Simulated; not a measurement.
# Ba2B: one candidate structure, part 4 of 4

Where does Ba2B go from the start given, anti-quartz type (P3_121, No. 152)?

DFT PBE, scalar-relativistic, plane waves, PAW. Earlier steps stand in the parts before.

### 5 The relaxation (candidate A)

Contents of input.yaml:

```yaml
crystal:
  lattice:
    - [7.1633497883, 0.0, 0.0]
    - [-3.5816748941, 6.2036428929, 0.0]
    - [0.0, 0.0, 7.2638333867]
  atoms:
    - { symbol: Ba, position: [0.2977465772, 0.3752069741, 0.2556306471] }
    - { symbol: Ba, position: [0.6247930259, 0.9225396031, 0.5889639804] }
    - { symbol: Ba, position: [0.0774603969, 0.7022534228, 0.9222973138] }
    - { symbol: Ba, position: [0.3752069741, 0.2977465772, 0.7443693529] }
    - { symbol: Ba, position: [0.9225396031, 0.6247930259, 0.4110360196] }
    - { symbol: Ba, position: [0.7022534228, 0.0774603969, 0.0777026862] }
    - { symbol: B, position: [0.3437980028, 0.0, 0.3333333333] }
    - { symbol: B, position: [0.0, 0.3437980028, 0.6666666667] }
    - { symbol: B, position: [0.6562019972, 0.6562019972, 0.0] }
basis:
  ecutwfc: 420
kpoints:
  mp_grid: { grid: [6, 6, 6] }
hamiltonian:
  xc: pbe
scf:
  occupations: { method: gaussian, width: 0.1 }
output:
  forces: true
  stress: true
  eigenvalues: true
relax:
  adjacent_minimum: "off"
  f_tol: 0.01
  max_steps: 80
  cell: { stress_tol: 0.05 }
```

The run is started by

```bash
$ dft run input.yaml --threads 1 --pin off --max-ram 2560MiB --backend cpu --events-out ev --progress --plain --runs-dir out
```

The log of the run:

```text
Warning: RAYON_NUM_THREADS=1 ignored (pool sized by the plan → 1); use --threads N
Engine: dft, x86_64-unknown-linux-gnu
Pseudopotentials: kind: paw
Pseudopotential: Ba, paw, valence charge 10, recommended cutoff 420 eV (normal), Ba.paw
Pseudopotential: B, paw, valence charge 3, recommended cutoff 420 eV (normal), B.paw
Functional definition: PBE
  parameter kappa = 0.804
  parameter beta = 0.06672455060314922
  exchange = pbe_x(kappa = kappa, mu = beta*pi^2/3)
  correlation = pbe_c(beta = beta)
Crystal: 9 atoms, lattice volume = 322.797 Å³
Basis set: ecut = 420 eV, 6223 PW (Γ), exchange–correlation on 96×96×100 points (8 copies of the dense FFT grid, shifted against one another)
Bands: 44, of which v1, the nominal top of the filled ones, is band 35 counted from 1 (34 counted from 0)
Symmetry: 6 space group operations
Space group: P3121 (ITA 152), of the structure as read, at distance tolerance 6.9e-5 Å
k-points: 34 of 216 (time reversal used)
Non-local potential: Ba, projectors of the file, l = 0: 3, l = 1: 2, l = 2: 2, l = 3: 2
Non-local potential: B, projectors of the file, l = 0: 2, l = 1: 2, l = 2: 1
PAW form: soft (Blöchl's): semilocal exchange-correlation on the pseudo side does not see the compensation charge
PAW one-centre angular grid: Ba, 194 points (default); XC on 64 Gauss nodes
PAW one-centre angular grid: B, 110 points (default); XC on 64 Gauss nodes
Initial density: superposition of atomic densities (neutral atoms: chi_scale 0, normalization atom), corrected by the library's trained network
Initial wavefunctions: pseudopotential atomic-orbital guess
Functional: x = pbe(κ = 0.804, μ = 0.2195149727645171), c = pbe(β = 0.06672455060314922)
SCF iter   1: F=—  HF=-36158.323592 eV  |F-HF|=—  |Δ(HF+E_count)|=         —  Δρ=2.33e-3  dr2=2.53e-2  ethr=1.77e-3  ⟨swp⟩=12.7  Hψ=9524  notcnv=0
preconditioner: auto → Kerker (q_TF=auto, 2.110 Å⁻¹)  [metal: Δε(μ)=0.013 eV  Ē_g=10.140 eV  σ=0.100 eV  W_gap=0.07  n_scr=58 (ndim 8)  ℏωp=15.6 eV  f_vac=0.000  D(μ)=10.36/eV (n_scr^D=70)]
SCF iter   2: F=—  HF=-36158.326406 eV  |F-HF|=—  |Δ(HF+E_count)|=   2.81e-3  Δρ=1.39e-3  dr2=1.00e-2  ethr=3.67e-5  ⟨swp⟩=1.5  Hψ=1960  notcnv=0
SCF iter   3: F=—  HF=-36158.327893 eV  |F-HF|=—  |Δ(HF+E_count)|=   1.49e-3  Δρ=2.53e-4  dr2=2.91e-4  ethr=1.45e-5  ⟨swp⟩=3.0  Hψ=2599  notcnv=0
SCF iter   4: F=—  HF=-36158.327947 eV  |F-HF|=—  |Δ(HF+E_count)|=   5.39e-5  Δρ=6.00e-5  dr2=2.72e-5  ethr=4.22e-7  ⟨swp⟩=2.5  Hψ=2687  notcnv=0
SCF iter   5: F=—  HF=-36158.327944 eV  |F-HF|=—  |Δ(HF+E_count)|=   2.89e-6  Δρ=2.20e-5  dr2=3.23e-6  ethr=3.94e-8  ⟨swp⟩=2.3  Hψ=2177  notcnv=0
SCF iter   6: F=—  HF=-36158.327944 eV  |F-HF|=—  |Δ(HF+E_count)|=   4.34e-7  Δρ=7.13e-6  dr2=2.20e-7  ethr=4.68e-9  ⟨swp⟩=2.0  Hψ=1813  notcnv=0
SCF iter   7: F=-36158.327945 eV  HF=-36158.327945 eV  |F-HF|=3.22e-9  |Δ(HF+E_count)|=   1.40e-7  Δρ=1.43e-6  dr2=1.15e-8  ethr=1.45e-10  ⟨swp⟩=11.3  Hψ=7885  notcnv=0
SCF 1 converged in 7 iterations: F = -36158.327945 eV  dr2 = 1.15e-8
relax step   1: F+E_penalty+E_count = -36158.32794463 eV  Δ(F+E_penalty+E_count) = +0.000e0 eV  max|allowed force component| = 2.351e-2 eV/Å  Δτ_max = 0.0000 Å  P = -0.066 GPa  Ω = 322.797 Å³  (7 SCF iters, dr2 threshold 1.00e-7 eV, accepted)
Crystal: 9 atoms, lattice volume = 320.876 Å³
Basis set: ecut = 420 eV, 6163 PW (Γ), exchange–correlation on 96×96×100 points (8 copies of the dense FFT grid, shifted against one another)
Initial density: handed on by an earlier stage of this run
Initial wavefunctions: those handed on with the density
iter 1 solved again at ethr=4.60e-5 eV; its pass at ethr=3.10e-3 eV (dr2=3.18e-2 eV) is discarded
SCF iter   1: F=—  HF=-36158.319345 eV  |F-HF|=—  |Δ(HF+E_count)|=         —  Δρ=1.96e-3  dr2=3.30e-2  ethr=4.60e-5  ⟨swp⟩=2.2  Hψ=8114  notcnv=0
preconditioner: auto → Kerker (q_TF=auto, 2.112 Å⁻¹)  [metal: Δε(μ)=0.007 eV  Ē_g=10.148 eV  σ=0.100 eV  W_gap=0.04  n_scr=58 (ndim 8)  ℏωp=15.7 eV  f_vac=0.000  D(μ)=10.29/eV (n_scr^D=70)]
SCF iter   2: F=—  HF=-36158.315614 eV  |F-HF|=—  |Δ(HF+E_count)|=   3.73e-3  Δρ=1.14e-3  dr2=1.28e-2  ethr=4.60e-5  ⟨swp⟩=1.0  Hψ=1496  notcnv=0
SCF iter   3: F=—  HF=-36158.313231 eV  |F-HF|=—  |Δ(HF+E_count)|=   2.38e-3  Δρ=1.90e-4  dr2=4.38e-4  ethr=1.85e-5  ⟨swp⟩=2.0  Hψ=1757  notcnv=0
SCF iter   4: F=—  HF=-36158.313202 eV  |F-HF|=—  |Δ(HF+E_count)|=   2.82e-5  Δρ=7.02e-5  dr2=2.71e-5  ethr=6.35e-7  ⟨swp⟩=2.8  Hψ=2620  notcnv=0
SCF iter   5: F=—  HF=-36158.313232 eV  |F-HF|=—  |Δ(HF+E_count)|=   2.96e-5  Δρ=1.73e-5  dr2=3.26e-6  ethr=3.93e-8  ⟨swp⟩=2.1  Hψ=2626  notcnv=0
SCF iter   6: F=-36158.313232 eV  HF=-36158.313232 eV  |F-HF|=7.73e-8  |Δ(HF+E_count)|=   2.90e-7  Δρ=5.32e-6  dr2=1.52e-7  ethr=2.25e-10  ⟨swp⟩=7.2  Hψ=8978  notcnv=0
SCF 2 converged in 6 iterations: F = -36158.313232 eV  dr2 = 1.52e-7
relax step   2: F+E_penalty+E_count = -36158.31323243 eV  Δ(F+E_penalty+E_count) = +1.471e-2 eV  max|allowed force component| = 1.293e-1 eV/Å  Δτ_max = 0.0577 Å  P = +0.017 GPa  Ω = 320.876 Å³  energy of the carried Pulay correction = +1.996e-4 eV  (6 SCF iters, dr2 threshold 1.55e-7 eV, rejected (line search))
Crystal: 9 atoms, lattice volume = 321.285 Å³
Basis set: ecut = 420 eV, 6175 PW (Γ), exchange–correlation on 96×96×100 points (8 copies of the dense FFT grid, shifted against one another)
iter 1 solved again at ethr=2.38e-5 eV; its pass at ethr=3.10e-3 eV (dr2=1.64e-2 eV) is discarded
SCF iter   1: F=—  HF=-36158.335876 eV  |F-HF|=—  |Δ(HF+E_count)|=         —  Δρ=1.44e-3  dr2=1.91e-2  ethr=2.38e-5  ⟨swp⟩=2.0  Hψ=7266  notcnv=0
preconditioner: auto → Kerker (q_TF=auto, 2.111 Å⁻¹)  [metal: Δε(μ)=0.004 eV  Ē_g=10.138 eV  σ=0.100 eV  W_gap=0.02  n_scr=58 (ndim 8)  ℏωp=15.6 eV  f_vac=0.000  D(μ)=10.54/eV (n_scr^D=70)]
SCF iter   2: F=—  HF=-36158.333668 eV  |F-HF|=—  |Δ(HF+E_count)|=   2.21e-3  Δρ=8.79e-4  dr2=8.60e-3  ethr=2.38e-5  ⟨swp⟩=1.0  Hψ=1496  notcnv=0
SCF iter   3: F=—  HF=-36158.331947 eV  |F-HF|=—  |Δ(HF+E_count)|=   1.72e-3  Δρ=1.49e-4  dr2=9.69e-5  ethr=1.25e-5  ⟨swp⟩=2.5  Hψ=2190  notcnv=0
SCF iter   4: F=—  HF=-36158.331971 eV  |F-HF|=—  |Δ(HF+E_count)|=   2.37e-5  Δρ=3.85e-5  dr2=1.60e-5  ethr=1.40e-7  ⟨swp⟩=2.4  Hψ=2472  notcnv=0
SCF iter   5: F=—  HF=-36158.331969 eV  |F-HF|=—  |Δ(HF+E_count)|=   1.32e-6  Δρ=1.16e-5  dr2=1.09e-6  ethr=2.31e-8  ⟨swp⟩=2.5  Hψ=2439  notcnv=0
SCF iter   6: F=—  HF=-36158.331973 eV  |F-HF|=—  |Δ(HF+E_count)|=   3.17e-6  Δρ=3.13e-6  dr2=6.63e-8  ethr=1.58e-9  ⟨swp⟩=2.0  Hψ=2522  notcnv=0
SCF iter   7: F=—  HF=-36158.331973 eV  |F-HF|=—  |Δ(HF+E_count)|=   2.46e-8  Δρ=9.82e-7  dr2=7.82e-9  ethr=9.61e-11  ⟨swp⟩=2.1  Hψ=2185  notcnv=0
SCF iter   8: F=—  HF=-36158.331973 eV  |F-HF|=—  |Δ(HF+E_count)|=   1.59e-9  Δρ=3.05e-7  dr2=7.73e-10  ethr=1.13e-11  ⟨swp⟩=2.5  Hψ=2428  notcnv=0
SCF iter   9: F=-36158.331973 eV  HF=-36158.331973 eV  |F-HF|=7.28e-12  |Δ(HF+E_count)|=  1.38e-10  Δρ=7.46e-8  dr2=4.84e-11  ethr=1.00e-12  ⟨swp⟩=6.6  Hψ=7140  notcnv=0
SCF 3 converged in 9 iterations: F = -36158.331973 eV  dr2 = 4.84e-11
relax step   3: F+E_penalty+E_count = -36158.33197269 eV  Δ(F+E_penalty+E_count) = -4.028e-3 eV  max|allowed force component| = 1.865e-2 eV/Å  Δτ_max = 0.0207 Å  P = -0.035 GPa  Ω = 321.285 Å³  energy of the carried Pulay correction = +1.571e-4 eV  (9 SCF iters, accepted)
[... 12 lines left out ...]
relax step   4: F+E_penalty+E_count = -36158.33832500 eV  Δ(F+E_penalty+E_count) = -6.352e-3 eV  max|allowed force component| = 1.570e-2 eV/Å  Δτ_max = 0.0191 Å  P = -0.070 GPa  Ω = 318.779 Å³  energy of the carried Pulay correction = +4.190e-4 eV  (7 SCF iters, dr2 threshold 9.65e-8 eV, accepted)
[... 12 lines left out ...]
relax step   5: F+E_penalty+E_count = -36158.34364994 eV  Δ(F+E_penalty+E_count) = -5.325e-3 eV  max|allowed force component| = 7.403e-3 eV/Å  Δτ_max = 0.0372 Å  P = -0.031 GPa  Ω = 313.340 Å³  energy of the carried Pulay correction = +9.947e-4 eV  (7 SCF iters, dr2 threshold 3.87e-8 eV, accepted)
[... 12 lines left out ...]
relax step   6: F+E_penalty+E_count = -36158.34353506 eV  Δ(F+E_penalty+E_count) = +1.149e-4 eV  max|allowed force component| = 1.817e-2 eV/Å  Δτ_max = 0.0094 Å  P = +0.022 GPa  Ω = 311.758 Å³  energy of the carried Pulay correction = +1.164e-3 eV  (7 SCF iters, dr2 threshold 1.03e-8 eV, rejected (line search))
[... 12 lines left out ...]
relax step   7: F+E_penalty+E_count = -36158.34409502 eV  Δ(F+E_penalty+E_count) = -4.451e-4 eV  max|allowed force component| = 2.023e-3 eV/Å  Δτ_max = 0.0047 Å  P = -0.009 GPa  Ω = 312.384 Å³  energy of the carried Pulay correction = +1.097e-3 eV  (8 SCF iters, accepted)
Basis set: ecut = 420 eV, 6095 PW (Γ), exchange–correlation on 100×100×96 points (8 copies of the dense FFT grid, shifted against one another)
Initial wavefunctions: pseudopotential atomic-orbital guess (no wavefunctions were taken with the density)
iter 1 solved again at ethr=3.90e-7 eV; its pass at ethr=3.10e-3 eV (dr2=2.69e-4 eV) is discarded
SCF iter   1: F=—  HF=-36158.343263 eV  |F-HF|=—  |Δ(HF+E_count)|=         —  Δρ=2.45e-5  dr2=2.65e-7  ethr=3.90e-7  ⟨swp⟩=3.8  Hψ=13158  notcnv=0
eigensolver tolerance schedule: the retry pair's looser diagonalisation over-reported the residual by 1014.97 of it (diagonalisation noise at 0.15 of the residual, at the tolerance the schedule requests for it); recorded, not acted on — ethr = c·dr2/N_el stays at c = 1.0e-1
preconditioner: auto → Kerker (q_TF=auto, 2.121 Å⁻¹)  [metal: Δε(μ)=0.003 eV  Ē_g=10.168 eV  σ=0.100 eV  W_gap=0.02  n_scr=58 (ndim 8)  ℏωp=15.9 eV  f_vac=0.000  D(μ)=9.59/eV (n_scr^D=70)]
SCF iter   2: F=—  HF=-36158.343278 eV  |F-HF|=—  |Δ(HF+E_count)|=   1.54e-5  Δρ=1.31e-5  dr2=5.53e-8  ethr=3.83e-10  ⟨swp⟩=3.0  Hψ=2998  notcnv=0
SCF iter   3: F=—  HF=-36158.343279 eV  |F-HF|=—  |Δ(HF+E_count)|=   1.06e-6  Δρ=1.60e-6  dr2=1.41e-9  ethr=8.02e-11  ⟨swp⟩=2.0  Hψ=2502  notcnv=0
iter 4 did not close the SCF: its close was put off for the readings that it lacked (scf_convergence_deferred on its scf_iter line)
SCF iter   4: F=-36158.343279 eV  HF=-36158.343279 eV  |F-HF|=7.28e-12  |Δ(HF+E_count)|=   1.30e-8  Δρ=1.52e-7  dr2=7.64e-11  ethr=2.04e-12  ⟨swp⟩=2.0  Hψ=2625  notcnv=0
iter 5 did not close the SCF: its close was put off for the readings that it lacked (scf_convergence_deferred on its scf_iter line)
SCF iter   5: F=-36158.343279 eV  HF=-36158.343279 eV  |F-HF|=0.00e0  |Δ(HF+E_count)|=  2.18e-11  Δρ=3.45e-8  dr2=6.99e-12  ethr=1.00e-12  ⟨swp⟩=1.0  Hψ=1496  notcnv=0
iter 6 did not close the SCF: its close was put off for the readings that it lacked (scf_convergence_deferred on its scf_iter line)
SCF iter   6: F=-36158.343279 eV  HF=-36158.343279 eV  |F-HF|=7.28e-12  |Δ(HF+E_count)|=  7.28e-12  Δρ=8.23e-9  dr2=4.07e-13  ethr=1.00e-12  ⟨swp⟩=1.0  Hψ=1496  notcnv=0
iter 7 did not close the SCF: its close was put off for the readings that it lacked (scf_convergence_deferred on its scf_iter line)
SCF iter   7: F=-36158.343279 eV  HF=-36158.343279 eV  |F-HF|=7.28e-12  |Δ(HF+E_count)|=  7.28e-12  Δρ=1.99e-9  dr2=2.21e-14  ethr=1.00e-12  ⟨swp⟩=1.0  Hψ=1496  notcnv=0
SCF iter   8: F=-36158.343279 eV  HF=-36158.343279 eV  |F-HF|=2.91e-11  |Δ(HF+E_count)|=  1.46e-11  Δρ=5.26e-10  dr2=1.54e-15  ethr=1.00e-12  ⟨swp⟩=3.4  Hψ=4918  notcnv=0
SCF 8 converged in 8 iterations: F = -36158.343279 eV  dr2 = 1.54e-15
relax step   8: F+E_penalty+E_count = -36158.34327945 eV  Δ(F+E_penalty+E_count) = +8.156e-4 eV  max|allowed force component| = 2.007e-3 eV/Å  Δτ_max = 0.0000 Å  P = -0.012 GPa  Ω = 312.384 Å³  stress off target by 1.97e-2 GPa  SCF on the basis re-selected at this cell (its energy is not comparable with the rows above)  (8 SCF iters)
basis re-selected at this cell: Δ(F+E_penalty+E_count) = +8.156e-4 eV, ΔP = -0.003 GPa vs the last step (what re-selecting the basis moved, of the pressure what is left beyond the Pulay correction that the steps carried, after the strain that the cell walked since its last selection, with what the two solves' SCF thresholds leave and, on support functions, any second-order correction that the steps lacked; it is no measure of the basis error at this ecutwfc). The dense FFT grid was sized anew with the basis: this SCF ran on 50×50×48 points, the steps before it on 48×48×50, so part of this shift can come from that change (see relax.cell in the input reference). This SCF's stress stands 1.97e-2 GPa from its target on what of the cell is left free (relax.cell.stress_tol is 5.00e-2 GPa) and its largest allowed force component is 2.01e-3 eV/Å (relax.f_tol is 1.00e-2 eV/Å): within both
SCF converged after 8 iterations
Free energy (F): -36158.343279 eV
Harris-Foulkes:  -36158.343279 eV  (|F-HF|=2.91e-11)
Internal energy: -36158.295353 eV  (E = F + TS)
E sigma→0 (E₀):  -36158.319316 eV
Entropy (-TS):   -0.047927 eV (-5.325 meV/atom)
Fermi energy:    7.703722 eV
--- Per-component energies (eV) ---
  E_band       = -324.243126
  E_kinetic    = 1129.550321
  E_local      = -1870.090362  (includes V_loc(G=0)·N_el)
  E_nonlocal   = 386.018108
  E_hartree    = 584.275620
  E_xc         = -1094.850422
  E_vxc        = -915.707169  (∫ρ·V_xc dr)
  E_paw        = -31590.878307  (= ΣΔE_a)
  E_vpaw       = -222.565250  (= ΣTr[D̂ρ^β])
  E_aug_tail   = -0.000016  (compensation charges beyond the density's cutoff)
  E_ewald      = -3702.320296
  E_smearing   = -0.047927  (= −TS)
  E_closure    = 0.000000  (closes the sum)
  Σ components = -36158.343279   (vs F -36158.343279, Δ=0.00e0)
--- Forces (eV/Å), atoms counted from 1 ---
  atom   1  Ba     0.00030499    -0.00074247    -0.00200666
  atom   2  Ba     0.00049050     0.00063536    -0.00200666
  atom   3  Ba    -0.00079549     0.00010711    -0.00200666
  atom   4  Ba    -0.00079549    -0.00010711     0.00200666
  atom   5  Ba     0.00030499     0.00074247     0.00200666
  atom   6  Ba     0.00049050    -0.00063536     0.00200666
  atom   7  B     -0.00073394     0.00000000    -0.00000000
  atom   8  B      0.00036697    -0.00063561     0.00000000
  atom   9  B      0.00036697     0.00063561     0.00000000
  max |Σ_I F_I| component: 1.03e-16 eV/Å
--- Stress (GPa, compression-positive) ---
       -0.007531       0.000000      -0.000000
        0.000000      -0.007531      -0.000000
       -0.000000      -0.000000      -0.019706
  P = ⅓ Tr σ = -0.0116 GPa (-0.116 kbar)
--- Band table (eV; the first three rows and the last of 34) ---
  k-point 0: bands = ["-20.4615", "-20.3469", "-20.3469", "-20.2563", "-20.2563", "-20.2149", "-6.4000", "-6.4000", "-6.2291", "-6.0271", "-6.0271", "-5.8225", "-5.7931", "-5.5185", "-5.5185", "-5.4975", "-5.4902", "-5.4902", "-5.3813", "-5.2383", "-5.2383", "-5.0513", "-5.0513", "-5.0287", "2.1658", "2.9649", "2.9649", "6.6802", "6.6802", "7.0813", "7.5128", "7.5128", "7.5642", "7.5781", "7.6740", "7.6740", "7.7103", "8.1472", "8.1472", "9.2773", "9.2773", "9.3966", "9.6895", "9.7027"]
  k-point 1: bands = ["-20.4502", "-20.3399", "-20.3383", "-20.2817", "-20.2502", "-20.2239", "-6.4317", "-6.2732", "-6.2015", "-5.9997", "-5.9990", "-5.8239", "-5.7336", "-5.6603", "-5.5551", "-5.5316", "-5.4991", "-5.3965", "-5.3420", "-5.2426", "-5.2363", "-5.1526", "-5.1128", "-5.0493", "2.2500", "2.8644", "2.9984", "6.5757", "6.8560", "6.9828", "7.3476", "7.4301", "7.5595", "7.6895", "7.7034", "7.7506", "7.9873", "8.0050", "8.3723", "9.1945", "9.3035", "9.3431", "9.5894", "9.6478"]
  k-point 2: bands = ["-20.4187", "-20.3288", "-20.3207", "-20.3093", "-20.2615", "-20.2480", "-6.4058", "-6.1218", "-6.0716", "-5.9165", "-5.9159", "-5.8110", "-5.8088", "-5.6967", "-5.5949", "-5.5500", "-5.5386", "-5.3869", "-5.3246", "-5.2875", "-5.2616", "-5.2461", "-5.2364", "-5.1425", "2.4638", "2.7683", "2.9147", "6.6031", "6.8479", "7.0862", "7.1917", "7.2644", "7.4573", "7.5994", "7.9835", "8.0090", "8.1517", "8.2241", "8.5390", "8.9923", "9.0151", "9.2727", "9.6074", "9.6826"]
  k-point 33: bands = ["-20.3650", "-20.3288", "-20.3288", "-20.2924", "-20.2924", "-20.2820", "-6.1597", "-6.1597", "-6.1218", "-5.9584", "-5.9221", "-5.9221", "-5.6697", "-5.6697", "-5.5856", "-5.4718", "-5.4718", "-5.4092", "-5.3769", "-5.3279", "-5.3116", "-5.3116", "-5.2510", "-5.2510", "2.8350", "2.8350", "2.9409", "6.4203", "6.4203", "6.6368", "7.1084", "7.1523", "7.1523", "7.3452", "7.7303", "7.7303", "8.3657", "8.4775", "8.4775", "8.8854", "8.9035", "8.9035", "9.6126", "9.6126"]
--- Relaxed structure (7 steps of the walk, 5 accepted, 1 SCFs on fresh bases) ---
  F+E_penalty+E_count = -36158.34327945 eV   max|allowed force component| = 2.007e-3 eV/Å   (the final SCF, on the basis selected at the relaxed cell)
  cell:  # Å, volume = 312.3838 Å³
    - [7.189404382692349, -2.8972745279243763e-11, -3.2712520107435535e-17]
    - [-3.5947021913210833, 6.226206833505241, 1.635626005371777e-17]
    - [-3.3171393655361744e-17, 1.336790235323056e-28, 6.978661071372819]
  atoms:
    - { symbol: Ba, position: [0.29153449639348084, 0.3794095400402339, 0.25433496523039434] }
    - { symbol: Ba, position: [0.6205904599597658, 0.912124956353247, 0.5876682985637276] }
    - { symbol: Ba, position: [0.08787504364675314, 0.7084655036065189, 0.9210016318970609] }
    - { symbol: Ba, position: [0.379409540040234, 0.29153449639348095, 0.7456650347696057] }
    - { symbol: Ba, position: [0.9121249563532468, 0.6205904599597659, 0.41233170143627224] }
    - { symbol: Ba, position: [0.7084655036065187, 0.08787504364675308, 0.07899836810293893] }
    - { symbol: B, position: [0.33415750709097686, 3.403636469689037e-19, 0.3333333333333333] }
    - { symbol: B, position: [-2.4679623664707174e-17, 0.3341575070909769, 0.6666666666666666] }
    - { symbol: B, position: [0.6658424929090228, 0.6658424929090229, 6.2349232239378985e-19] }
```

Run time: 3.4 min. Hardware: 1 thread of Intel Xeon 6975P-C (Granite Rapids), shared host; peak memory 0.72 GiB.

The steps of the relaxation:

```csv
step,energy from step 1 (eV/cell),largest force component (eV/Å),pressure (GPa),volume (Å³)
1,0.0000,0.0235,-0.07,322.80
2,0.0147,0.1293,0.02,320.88
3,-0.0040,0.0186,-0.04,321.28
4,-0.0104,0.0157,-0.07,318.78
5,-0.0157,0.0074,-0.03,313.34
6,-0.0156,0.0182,0.02,311.76
7,-0.0162,0.0020,-0.01,312.38
8,-0.0153,0.0020,-0.01,312.38
```

Step 1 is the start. Step 8 repeats the geometry before it on a plane-wave basis chosen anew for that cell, so its energy need not be comparable with the rows above. Steps 2, 6 were tried and not accepted.

|  | before | after | change |
| --- | --- | --- | --- |
| a (Å) | 7.163 | 7.189 | +0.4 % |
| b (Å) | 7.163 | 7.189 | +0.4 % |
| c (Å) | 7.264 | 6.979 | -3.9 % |
| volume (Å³/atom) | 35.87 | 34.71 | -3.2 % |
| shortest distance (Å) | 2.922 | 2.945 | +0.8 % |
| space group (0.01 Å) | P3_121 | P3_121 | same |

Forces and stress were held to the start's 6 operations: a distortion of lower symmetry was not tested.

### 6 What came out

This closing draws on all 4 parts.

Formation energies count from the elements, computed with the same settings in runs not shown here.

Rows marked E are candidates relaxed earlier by the same steps.

```
candidate                               start  space group at the end  atoms  volume (Å³/atom)  energy above the lowest (meV/atom)  gap on the mesh (eV)  formation energy (eV/atom)
       E1       anti-NiO2 type (C2/m, No. 12)                    R-3m      3             42.35                                 0.0                  0.00                      +0.616
        A  anti-quartz type (P3_121, No. 152)                  P3_121      9             34.71                               124.3                  0.00                      +0.740
```

In words: The lowest is E1, in R-3m; A follows 124 meV/atom higher. Other structures, not tried here, may lie lower. The lowest formation energy here, +0.62 eV/atom, is positive, so the elements lie lower than the structures tried; another structure of the compound can lie lower.
